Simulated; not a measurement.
# ThSb2 (UAs2 type): the equilibrium volume

At what volume is ThSb2 (UAs2 type) free of pressure?

Computed with an electronic-structure code (DFT PBEsol, scalar-relativistic, plane waves, PAW, unless a step's input says otherwise).

## Step 1: The starting structure

The structure is tetragonal, space group P4/nmm (No. 129). Conventional cell: a = 4.770 Å, b = 4.770 Å, c = 8.409 Å, α = 90.00°, β = 90.00°, γ = 90.00°. Th (site symmetry 4mm) is surrounded by 4 Sb at 2.95 Å. Sb (site symmetry 4mm) is surrounded by 5 Th at 3.58 to 3.73 Å and 4 Sb at 3.79 Å. Around Sb (site symmetry -4m2) lie 4 Th at 2.95 Å and 4 Sb at 3.37 Å.

Coordinates:

```cif
data_structure
_symmetry_space_group_name_H-M 'P4/nmm:1'
_symmetry_Int_Tables_number 129
_cell_length_a 4.7697
_cell_length_b 4.7697
_cell_length_c 8.4091
_cell_angle_alpha 90.000
_cell_angle_beta 90.000
_cell_angle_gamma 90.000
_cell_volume 191.31
loop_
_atom_site_label
_atom_site_type_symbol
_atom_site_symmetry_multiplicity
_atom_site_Wyckoff_symbol
_atom_site_fract_x
_atom_site_fract_y
_atom_site_fract_z
_atom_site_occupancy
Th1 Th 2 c 0.50000 0.00000 0.20580 1
Sb1 Sb 2 c 0.50000 0.00000 0.64970 1
Sb2 Sb 2 a 0.00000 0.00000 0.00000 1
```

## Step 2: At the starting volume (PBEsol, 4×4×2 mesh)

input.yaml

```yaml
crystal:
  lattice:
    - [4.7697373287, 0.0, 0.0]
    - [0.0, 4.7697373287, 0.0]
    - [0.0, 0.0, 8.4091281468]
  atoms:
    - { symbol: Th, position: [0.5, 0.0, 0.2058] }
    - { symbol: Th, position: [0.0, 0.5, 0.7942] }
    - { symbol: Sb, position: [0.5, 0.0, 0.6497] }
    - { symbol: Sb, position: [0.0, 0.5, 0.3503] }
    - { symbol: Sb, position: [0.0, 0.0, 0.0] }
    - { symbol: Sb, position: [0.5, 0.5, 0.0] }
basis:
  ecutwfc: 420
  ecutrho_ratio: 4
kpoints:
  mp_grid: { grid: [4, 4, 2] }
hamiltonian:
  xc: pbesol
scf:
  occupations: { method: gaussian, width: 0.05 }
output:
  forces: true
  stress: true
  eigenvalues: true
```

Launch:

```console
> dft run input.yaml --threads 4 --pin off --max-ram 8192MiB --backend cpu --events-out ev --progress --plain --runs-dir out
```

What it wrote, shortened:

```text
Warning: RAYON_NUM_THREADS=4 ignored (pool sized by the plan → 4); use --threads N
[...]
Pseudopotentials: kind: paw
Pseudopotential: Th, paw, valence charge 12, recommended cutoff 420 eV (normal), Th.paw
Pseudopotential: Sb, paw, valence charge 15, recommended cutoff 420 eV (normal), Sb.paw
Functional definition: PBEsol
[...]
Crystal: 6 atoms, lattice volume = 191.311 Å³
Basis set: ecut = 420 eV, 3693 PW (Γ), exchange–correlation on 64×64×120 points (8 copies of the dense FFT grid, shifted against one another)
Bands: 51, of which v1, the nominal top of the filled ones, is band 42 counted from 1 (41 counted from 0)
Symmetry: 16 space group operations
Space group: P4/nmm (ITA 129), of the structure as read, at distance tolerance 5.8e-5 Å
k-points: 12 of 32
[...]
SCF iter   1: F=—  HF=-51745.266592 eV  |F-HF|=—  |Δ(HF+E_count)|=         —  Δρ=7.35e-3  dr2=6.54e-2  ethr=1.77e-3  ⟨swp⟩=7.6  Hψ=2455  notcnv=0
[...]
SCF iter   7: F=-51745.271238 eV  HF=-51745.271238 eV  |F-HF|=5.38e-9  |Δ(HF+E_count)|=   1.55e-7  Δρ=3.09e-6  dr2=2.36e-8  ethr=1.19e-10  ⟨swp⟩=19.1  Hψ=3989  notcnv=0
[...]
SCF converged after 7 iterations
Free energy (F): -51745.271238 eV
[...]
E sigma→0 (E₀):  -51745.264483 eV
Entropy (-TS):   -0.013511 eV (-2.252 meV/atom)
Fermi energy:    10.911713 eV
[...]
--- Forces (eV/Å), atoms counted from 1 ---
  atom   1  Th     0.00000000     0.00000000     4.19806228
  atom   2  Th     0.00000000     0.00000000    -4.19806228
  atom   3  Sb     0.00000000     0.00000000     0.07915610
  atom   4  Sb     0.00000000     0.00000000    -0.07915610
  atom   5  Sb     0.00000000     0.00000000    -0.00000000
  atom   6  Sb     0.00000000     0.00000000     0.00000000
[...]
--- Stress (GPa, compression-positive) ---
        1.055252       0.000000       0.000000
        0.000000       1.055252       0.000000
        0.000000       0.000000       3.835889
  P = ⅓ Tr σ = 1.9821 GPa (19.821 kbar)
--- Band table (eV; the first three rows and the last of 12) ---
[...]
```

Run time: 3.6 s. Hardware: 4 threads of Arm Neoverse V1, shared host; peak memory 0.59 GiB.

Read off: volume 31.885 Å³/atom, pressure 1.98 GPa, no gap.

## Step 3: Shape and atoms relaxed at this volume (PBEsol, 4×4×2 mesh)

Edit input.yaml of step 2 so:

```diff
@@ -25 +25,5 @@
   eigenvalues: true
+relax:
+  f_tol: 0.04
+  max_steps: 40
+  cell: { stress_tol: 0.4, fix: [volume] }
```

Launch:

```console
> dft run input.yaml --threads 4 --pin off --max-ram 8192MiB --backend cpu --events-out ev --progress --plain --runs-dir out
```

What it wrote:

```text
Warning: RAYON_NUM_THREADS=4 ignored (pool sized by the plan → 4); use --threads N
Engine: dft, aarch64-unknown-linux-gnu
Pseudopotentials: kind: paw
Pseudopotential: Th, paw, valence charge 12, recommended cutoff 420 eV (normal), Th.paw
Pseudopotential: Sb, paw, valence charge 15, recommended cutoff 420 eV (normal), Sb.paw
Functional definition: PBEsol
  exchange = pbesol_x
  correlation = pbesol_c
Crystal: 6 atoms, lattice volume = 191.311 Å³
Basis set: ecut = 420 eV, 3693 PW (Γ), exchange–correlation on 64×64×120 points (8 copies of the dense FFT grid, shifted against one another)
Bands: 51, of which v1, the nominal top of the filled ones, is band 42 counted from 1 (41 counted from 0)
Symmetry: 16 space group operations
Space group: P4/nmm (ITA 129), of the structure as read, at distance tolerance 5.8e-5 Å
k-points: 12 of 32
Non-local potential: Th, projectors of the file, l = 0: 3, l = 1: 2, l = 2: 2, l = 3: 3
Non-local potential: Sb, projectors of the file, l = 0: 2, l = 1: 2, l = 2: 2, l = 3: 2
PAW form: soft (Blöchl's): semilocal exchange-correlation on the pseudo side does not see the compensation charge
PAW frozen core: Th, regenerated for the run's functional, and the local potential with it (the file was generated under x = pbe(κ = 0.804, μ = 0.2195149727645171), c = pbe(β = 0.06672455060314922))
PAW frozen core: Sb, regenerated for the run's functional, and the local potential with it (the file was generated under x = pbe(κ = 0.804, μ = 0.2195149727645171), c = pbe(β = 0.06672455060314922))
PAW one-centre angular grid: Th, 590 points (default); XC on 64 Gauss nodes
PAW one-centre angular grid: Sb, 590 points (default); XC on 64 Gauss nodes
Initial density: superposition of atomic densities (neutral atoms: chi_scale 0, normalization atom), corrected by the library's trained network
Initial wavefunctions: pseudopotential atomic-orbital guess
Functional: x = pbesol(κ = 0.804, μ = 0.12345679012345678), c = pbesol(β = 0.046)
SCF iter   1: F=—  HF=-51745.266592 eV  |F-HF|=—  |Δ(HF+E_count)|=         —  Δρ=7.35e-3  dr2=6.54e-2  ethr=1.77e-3  ⟨swp⟩=7.6  Hψ=2455  notcnv=0
preconditioner: auto → Resta (q_TF=auto, 2.379 Å⁻¹)  ε∞=7.8  [insulator: Δε(μ)=0.075 eV  Ē_g=5.443 eV  σ=0.050 eV  W_gap=0.58  n_scr=38 (ndim 8)  ℏωp=14.2 eV  f_vac=0.001  D(μ)=9.25/eV (n_scr^D=82)  ε∞_Penn≈7.8]
SCF iter   2: F=—  HF=-51745.267600 eV  |F-HF|=—  |Δ(HF+E_count)|=   1.01e-3  Δρ=4.12e-3  dr2=1.52e-2  ethr=7.79e-5  ⟨swp⟩=2.7  Hψ=855  notcnv=0  defer=30
SCF iter   3: F=—  HF=-51745.271258 eV  |F-HF|=—  |Δ(HF+E_count)|=   3.66e-3  Δρ=6.91e-4  dr2=6.35e-4  ethr=1.81e-5  ⟨swp⟩=2.2  Hψ=916  notcnv=0  defer=30
SCF iter   4: F=—  HF=-51745.271235 eV  |F-HF|=—  |Δ(HF+E_count)|=   2.33e-5  Δρ=1.90e-4  dr2=5.21e-5  ethr=7.56e-7  ⟨swp⟩=2.0  Hψ=1060  notcnv=0  defer=30
SCF iter   5: F=—  HF=-51745.271237 eV  |F-HF|=—  |Δ(HF+E_count)|=   1.95e-6  Δρ=3.91e-5  dr2=3.03e-6  ethr=6.20e-8  ⟨swp⟩=2.2  Hψ=921  notcnv=0  defer=31
SCF iter   6: F=—  HF=-51745.271238 eV  |F-HF|=—  |Δ(HF+E_count)|=   1.27e-6  Δρ=1.26e-5  dr2=3.99e-7  ethr=3.61e-9  ⟨swp⟩=2.2  Hψ=1015  notcnv=0  defer=31
SCF iter   7: F=-51745.271238 eV  HF=-51745.271238 eV  |F-HF|=5.52e-9  |Δ(HF+E_count)|=   1.51e-7  Δρ=3.13e-6  dr2=2.43e-8  ethr=1.19e-10  ⟨swp⟩=14.2  Hψ=2954  notcnv=0
SCF 1 converged in 7 iterations: F = -51745.271238 eV  dr2 = 2.43e-8
relax step   1: F+E_penalty+E_count = -51745.27123830 eV  Δ(F+E_penalty+E_count) = +0.000e0 eV  max|allowed force component| = 4.198e0 eV/Å  Δτ_max = 0.0000 Å  P = +1.982 GPa  Ω = 191.311 Å³  fix = [volume]  reactions: volume +1.982 GPa  (7 SCF iters, dr2 threshold 1.00e-7 eV, accepted)
[... from here on, the SCF cycles and remarks between the steps are left out ...]
relax step   2: F+E_penalty+E_count = -51746.77376071 eV  Δ(F+E_penalty+E_count) = -1.503e0 eV  max|allowed force component| = 3.294e0 eV/Å  Δτ_max = 0.1952 Å  P = -2.277 GPa  Ω = 191.311 Å³  energy of the carried Pulay correction = +1.148e-17 eV  fix = [volume]  reactions: volume -2.277 GPa  (9 SCF iters, dr2 threshold 6.00e-7 eV, accepted)
relax step   3: F+E_penalty+E_count = -51748.03877190 eV  Δ(F+E_penalty+E_count) = -1.265e0 eV  max|allowed force component| = 1.943e0 eV/Å  Δτ_max = 0.1983 Å  P = -5.566 GPa  Ω = 191.311 Å³  energy of the carried Pulay correction = +2.297e-17 eV  fix = [volume]  reactions: volume -5.566 GPa  (8 SCF iters, dr2 threshold 6.00e-7 eV, accepted)
relax step   4: F+E_penalty+E_count = -51748.76250613 eV  Δ(F+E_penalty+E_count) = -7.237e-1 eV  max|allowed force component| = 1.637e-1 eV/Å  Δτ_max = 0.1948 Å  P = -7.225 GPa  Ω = 191.311 Å³  energy of the carried Pulay correction = +2.297e-17 eV  fix = [volume]  reactions: volume -7.225 GPa  (7 SCF iters, dr2 threshold 6.00e-7 eV, accepted)
relax step   5: F+E_penalty+E_count = -51748.85663452 eV  Δ(F+E_penalty+E_count) = -9.413e-2 eV  max|allowed force component| = 2.538e-1 eV/Å  Δτ_max = 0.1010 Å  P = -7.249 GPa  Ω = 191.311 Å³  energy of the carried Pulay correction = -5.741e-18 eV  fix = [volume]  reactions: volume -7.249 GPa  (6 SCF iters, dr2 threshold 6.00e-7 eV, accepted)
relax step   6: F+E_penalty+E_count = -51748.95068997 eV  Δ(F+E_penalty+E_count) = -9.406e-2 eV  max|allowed force component| = 4.981e-2 eV/Å  Δτ_max = 0.0228 Å  P = -7.189 GPa  Ω = 191.311 Å³  energy of the carried Pulay correction = +2.297e-17 eV  fix = [volume]  reactions: volume -7.189 GPa  (8 SCF iters, dr2 threshold 6.00e-7 eV, accepted)
relax step   7: F+E_penalty+E_count = -51748.94666877 eV  Δ(F+E_penalty+E_count) = +4.021e-3 eV  max|allowed force component| = 7.046e-2 eV/Å  Δτ_max = 0.0501 Å  P = -7.067 GPa  Ω = 191.311 Å³  energy of the carried Pulay correction = -5.741e-18 eV  fix = [volume]  (6 SCF iters, dr2 threshold 6.00e-7 eV, rejected (line search))
relax step   8: F+E_penalty+E_count = -51748.95715363 eV  Δ(F+E_penalty+E_count) = -6.464e-3 eV  max|allowed force component| = 2.647e-2 eV/Å  Δτ_max = 0.0126 Å  P = -7.134 GPa  Ω = 191.311 Å³  energy of the carried Pulay correction = +1.148e-17 eV  fix = [volume]  reactions: volume -7.134 GPa  (8 SCF iters, accepted)
relax step   9: F+E_penalty+E_count = -51748.96497370 eV  Δ(F+E_penalty+E_count) = -7.820e-3 eV  max|allowed force component| = 2.857e-2 eV/Å  Δτ_max = 0.0000 Å  P = -7.039 GPa  Ω = 191.311 Å³  fix = [volume]  reactions: volume -7.039 GPa  stress off target by 3.02e-1 GPa on what of the cell is left free  SCF on the basis re-selected at this cell (its energy is not comparable with the rows above)  (4 SCF iters)
basis re-selected at this cell: Δ(F+E_penalty+E_count) = -7.820e-3 eV, ΔP = +0.094 GPa vs the last step (what re-selecting the basis moved, of the pressure what is left beyond the Pulay correction that the steps carried, after the strain that the cell walked since its last selection, with what the two solves' SCF thresholds leave and, on support functions, any second-order correction that the steps lacked; it is no measure of the basis error at this ecutwfc). The dense FFT grid was sized anew with the basis: this SCF ran on 30×30×64 points, the steps before it on 32×32×60, so part of this shift can come from that change (see relax.cell in the input reference). This SCF's stress stands 3.02e-1 GPa from its target on what of the cell is left free (relax.cell.stress_tol is 4.00e-1 GPa) and its largest allowed force component is 2.86e-2 eV/Å (relax.f_tol is 4.00e-2 eV/Å): within both
SCF converged after 4 iterations
Free energy (F): -51748.964974 eV
Harris-Foulkes:  -51748.964974 eV  (|F-HF|=3.25e-9)
Internal energy: -51748.959854 eV  (E = F + TS)
E sigma→0 (E₀):  -51748.962414 eV
Entropy (-TS):   -0.005120 eV (-0.853 meV/atom)
Fermi energy:    11.099146 eV
--- Per-component energies (eV) ---
  E_band       = -687.638494
  E_kinetic    = 1272.167752
  E_local      = -7250.031696  (includes V_loc(G=0)·N_el)
  E_nonlocal   = 1777.736038
  E_hartree    = 3164.513808
  E_xc         = -1318.770388
  E_vxc        = -738.206331  (∫ρ·V_xc dr)
  E_paw        = -41749.880955  (= ΣΔE_a)
  E_vpaw       = -2078.327161  (= ΣTr[D̂ρ^β])
  E_aug_tail   = -0.000009  (compensation charges beyond the density's cutoff)
  E_ewald      = -7646.296490
  E_core_change = 1.602085  (= ΣΔE_core)
  E_smearing   = -0.005120  (= −TS)
  E_closure    = 0.000000  (closes the sum)
  Σ components = -51748.964974   (vs F -51748.964974, Δ=0.00e0)
--- Forces (eV/Å), atoms counted from 1 ---
  atom   1  Th    -0.00000000     0.00000000     0.02856555
  atom   2  Th    -0.00000000     0.00000000    -0.02856555
  atom   3  Sb     0.00000000     0.00000000     0.01555255
  atom   4  Sb    -0.00000000     0.00000000    -0.01555255
  atom   5  Sb     0.00000000     0.00000000    -0.00000000
  atom   6  Sb    -0.00000000     0.00000000     0.00000000
  max |Σ_I F_I| component: 2.60e-18 eV/Å
--- Stress (GPa, compression-positive) ---
       -7.190441       0.000000      -0.000000
        0.000000      -7.190441       0.000000
       -0.000000       0.000000      -6.737292
  P = ⅓ Tr σ = -7.0394 GPa (-70.394 kbar)
--- Band table (eV; the first three rows and the last of 12) ---
  k-point 0: bands = ["-28.9056", "-28.9049", "-17.9303", "-17.8692", "-17.7878", "-17.7380", "-17.7380", "-17.7289", "-17.7177", "-17.7003", "-17.7003", "-17.6437", "-16.7888", "-16.7847", "-16.7741", "-16.7724", "-16.7724", "-16.7694", "-16.7666", "-16.7666", "-16.7495", "-16.7467", "-6.8649", "-6.7498", "-6.6616", "-6.6616", "-6.6468", "-6.6468", "-0.1272", "2.0674", "2.5906", "4.5143", "7.4252", "7.8887", "7.8887", "8.4334", "9.5732", "9.9702", "9.9702", "10.8467", "11.0171", "11.0171", "11.5312", "12.3279", "12.4581", "12.4581", "12.4946", "12.6372", "12.7268", "12.7268", "12.8166"]
[... 3 lines left out ...]
--- Relaxed structure (8 steps of the walk, 7 accepted, 1 SCFs on fresh bases) ---
  F+E_penalty+E_count = -51748.96497370 eV   max|allowed force component| = 2.857e-2 eV/Å   (the final SCF, on the basis selected at the relaxed cell)
  cell:  # Å, volume = 191.3110 Å³
    - [4.4844613973811605, -1.9130936451122728e-33, 0.0]
    - [-1.9130936451122728e-33, 4.4844613973811605, 0.0]
    - [0.0, 0.0, 9.51303986665354]
  atoms:
    - { symbol: Th, position: [0.49999999999999994, -3.1216803115810686e-37, 0.2767811772188025] }
    - { symbol: Th, position: [2.6846450679596164e-36, 0.49999999999999994, 0.7232188227811976] }
    - { symbol: Sb, position: [0.49999999999999994, 4.567511192734109e-37, 0.6314874615407369] }
    - { symbol: Sb, position: [7.722051297068442e-37, 0.49999999999999994, 0.3685125384592634] }
    - { symbol: Sb, position: [-5.9903402189601294e-36, 3.3845586536088507e-37, 1.3752701791778002e-19] }
    - { symbol: Sb, position: [0.49999999999999994, 0.49999999999999994, 1.3752701791777975e-19] }
```

It took 25 s on 4 threads of Arm Neoverse V1, shared host; peak memory 0.61 GiB.

Relaxation path:

| step | energy from step 1 (meV/atom) | largest force component (eV/Å) | pressure (GPa) | volume (Å³/atom) |
| --- | --- | --- | --- | --- |
| 1 | 0.0 | 4.198 | 1.98 | 31.885 |
| 2 | -250.4 | 3.294 | -2.28 | 31.885 |
| 3 | -461.3 | 1.943 | -5.57 | 31.885 |
| 4 | -581.9 | 0.164 | -7.22 | 31.885 |
| 5 | -597.6 | 0.254 | -7.25 | 31.885 |
| 6 | -613.2 | 0.050 | -7.19 | 31.885 |
| 7 | -612.6 | 0.070 | -7.07 | 31.885 |
| 8 | -614.3 | 0.026 | -7.13 | 31.885 |
| 9 | -615.6 | 0.029 | -7.04 | 31.885 |

Step 1 is the start. Step 7 was tried and not accepted. Step 9 repeats the geometry before it on a plane-wave basis chosen anew for the final cell, which shifts the energy by -1.3 meV/atom. The run keeps the 16 symmetry operations that it found, so it can't reach a distortion that breaks them.

This gives: volume 31.885 Å³/atom, pressure -7.04 GPa, metallic.

## Step 4: Volume 30.389 Å³/atom, shape and atoms relaxed (PBEsol, 4×4×2 mesh)

input.yaml

```yaml
crystal:
  lattice:
    - [4.4131836445, 0.0, 0.0]
    - [0.0, 4.4131836445, 0.0]
    - [0.0, 0.0, 9.361835955]
  atoms:
    - { symbol: Th, position: [0.5, 0.0, 0.2767811772] }
    - { symbol: Th, position: [0.0, 0.5, 0.7232188228] }
    - { symbol: Sb, position: [0.5, 0.0, 0.6314874615] }
    - { symbol: Sb, position: [0.0, 0.5, 0.3685125385] }
    - { symbol: Sb, position: [0.0, 0.0, 0.0] }
    - { symbol: Sb, position: [0.5, 0.5, 0.0] }
basis:
  ecutwfc: 420
  ecutrho_ratio: 4
kpoints:
  mp_grid: { grid: [4, 4, 2] }
hamiltonian:
  xc: pbesol
scf:
  occupations: { method: gaussian, width: 0.05 }
output:
  forces: true
  stress: true
  eigenvalues: true
relax:
  f_tol: 0.04
  max_steps: 40
  cell: { stress_tol: 0.4, fix: [volume] }
```

Launch:

```console
> dft run input.yaml --threads 4 --pin off --max-ram 8192MiB --backend cpu --events-out ev --progress --plain --runs-dir out
```

What it wrote, shortened:

```text
Warning: RAYON_NUM_THREADS=4 ignored (pool sized by the plan → 4); use --threads N
[...]
Pseudopotentials: kind: paw
Pseudopotential: Th, paw, valence charge 12, recommended cutoff 420 eV (normal), Th.paw
Pseudopotential: Sb, paw, valence charge 15, recommended cutoff 420 eV (normal), Sb.paw
Functional definition: PBEsol
[...]
Crystal: 6 atoms, lattice volume = 182.333 Å³
Basis set: ecut = 420 eV, 3599 PW (Γ), exchange–correlation on 60×60×128 points (8 copies of the dense FFT grid, shifted against one another)
Bands: 51, of which v1, the nominal top of the filled ones, is band 42 counted from 1 (41 counted from 0)
Symmetry: 16 space group operations
Space group: P4/nmm (ITA 129), of the structure as read, at distance tolerance 5.7e-5 Å
k-points: 12 of 32
[...]
--- Stress (GPa, compression-positive) ---
       -4.285241       0.000000       0.000000
        0.000000      -4.285241       0.000000
        0.000000       0.000000      -4.421670
  P = ⅓ Tr σ = -4.3307 GPa (-43.307 kbar)
--- Band table (eV; the first three rows and the last of 12) ---
[...]
--- Relaxed structure (1 steps of the walk, 1 accepted, 1 SCFs on fresh bases) ---
  F+E_penalty+E_count = -51749.28710415 eV   max|allowed force component| = 1.636e-2 eV/Å   (the final SCF, on the basis selected at the relaxed cell)
  cell:  # Å, volume = 182.3329 Å³
    - [4.4131836445, 0.0, 0.0]
    - [0.0, 4.4131836445, 0.0]
    - [0.0, 0.0, 9.361835955]
  atoms:
    - { symbol: Th, position: [0.49999999999999994, 0.0, 0.27678117719999995] }
    - { symbol: Th, position: [0.0, 0.49999999999999994, 0.7232188227999999] }
    - { symbol: Sb, position: [0.49999999999999994, 0.0, 0.6314874614999999] }
    - { symbol: Sb, position: [0.0, 0.49999999999999994, 0.36851253849999993] }
    - { symbol: Sb, position: [0.0, 0.0, 0.0] }
    - { symbol: Sb, position: [0.49999999999999994, 0.49999999999999994, 0.0] }
```

Wall time 5 s (4 threads of Arm Neoverse V1, shared host); peak memory 0.59 GiB.

Step by step:

| step | energy from step 1 (meV/atom) | largest force component (eV/Å) | pressure (GPa) | volume (Å³/atom) |
| --- | --- | --- | --- | --- |
| 1 | 0.0 | 0.016 | -4.33 | 30.389 |
| 2 | 0.0 | 0.016 | -4.33 | 30.389 |

Step 1 is the start. Step 2 repeats the geometry before it on a plane-wave basis chosen anew for the final cell, which leaves the energy as it was.

In short: volume 30.389 Å³/atom, pressure -4.33 GPa, no gap.

## Step 5: Next volume: 28.869 Å³/atom, shape and atoms relaxed (PBEsol, 4×4×2 mesh)

Edit input.yaml of step 4 so:

```diff
@@ -2,5 +2,5 @@
   lattice:
-    - [4.4131836445, 0.0, 0.0]
-    - [0.0, 4.4131836445, 0.0]
-    - [0.0, 0.0, 9.361835955]
+    - [4.3383694687, 0.0, 0.0]
+    - [0.0, 4.3383694687, 0.0]
+    - [0.0, 0.0, 9.2031301096]
   atoms:
```

Launch:

```console
> dft run input.yaml --threads 4 --pin off --max-ram 8192MiB --backend cpu --events-out ev --progress --plain --runs-dir out
```

What it wrote, shortened:

```text
Warning: RAYON_NUM_THREADS=4 ignored (pool sized by the plan → 4); use --threads N
[...]
Pseudopotentials: kind: paw
Pseudopotential: Th, paw, valence charge 12, recommended cutoff 420 eV (normal), Th.paw
Pseudopotential: Sb, paw, valence charge 15, recommended cutoff 420 eV (normal), Sb.paw
Functional definition: PBEsol
[...]
Crystal: 6 atoms, lattice volume = 173.216 Å³
Basis set: ecut = 420 eV, 3407 PW (Γ), exchange–correlation on 60×60×128 points (8 copies of the dense FFT grid, shifted against one another)
Bands: 51, of which v1, the nominal top of the filled ones, is band 42 counted from 1 (41 counted from 0)
Symmetry: 16 space group operations
Space group: P4/nmm (ITA 129), of the structure as read, at distance tolerance 5.6e-5 Å
k-points: 12 of 32
[...]
SCF iter   1: F=—  HF=-51749.431268 eV  |F-HF|=—  |Δ(HF+E_count)|=         —  Δρ=5.84e-3  dr2=2.33e-2  ethr=1.77e-3  ⟨swp⟩=6.7  Hψ=2391  notcnv=0
[...]
       -0.000000      -0.794429       0.000000
       -0.000000       0.000000      -0.791129
  P = ⅓ Tr σ = -0.7933 GPa (-7.933 kbar)
--- Band table (eV; the first three rows and the last of 12) ---
[...]
--- Relaxed structure (3 steps of the walk, 3 accepted, 1 SCFs on fresh bases) ---
  F+E_penalty+E_count = -51749.43821907 eV   max|allowed force component| = 9.369e-3 eV/Å   (the final SCF, on the basis selected at the relaxed cell)
  cell:  # Å, volume = 173.2162 Å³
    - [4.354709115200935, 1.6862553185364242e-34, 0.0]
    - [1.6862553185364242e-34, 4.354709115200935, 0.0]
    - [0.0, 0.0, 9.13419610270471]
  atoms:
    - { symbol: Th, position: [0.5, 3.106928072096138e-37, 0.2769267697188985] }
    - { symbol: Th, position: [-2.9389371937793272e-36, 0.5, 0.7230732302811018] }
    - { symbol: Sb, position: [0.5, 1.3728286830192232e-37, 0.6322888792978417] }
    - { symbol: Sb, position: [-1.7250676214254787e-36, 0.5, 0.3677111207021585] }
    - { symbol: Sb, position: [5.254682419609131e-36, -3.395944636942305e-37, -1.3951267459739988e-35] }
    - { symbol: Sb, position: [0.5, 0.5, -9.76588722181799e-35] }
```

Run time: 9.6 s. Hardware: 4 threads of Arm Neoverse V1, shared host; peak memory 0.59 GiB.

Step by step:

| step | energy from step 1 (meV/atom) | largest force component (eV/Å) | pressure (GPa) | volume (Å³/atom) |
| --- | --- | --- | --- | --- |
| 1 | 0.0 | 0.037 | -0.68 | 28.869 |
| 2 | -0.5 | 0.053 | -0.81 | 28.869 |
| 3 | -0.6 | 0.009 | -0.79 | 28.869 |
| 4 | -0.6 | 0.009 | -0.79 | 28.869 |

Step 1 is the start. Step 4 repeats the geometry before it on a plane-wave basis chosen anew for the final cell, which leaves the energy as it was. The run keeps the 16 symmetry operations that it found, so it can't reach a distortion that breaks them.

Result: volume 28.869 Å³/atom, pressure -0.79 GPa, a metal on this mesh.

[end of part 1 of 2]
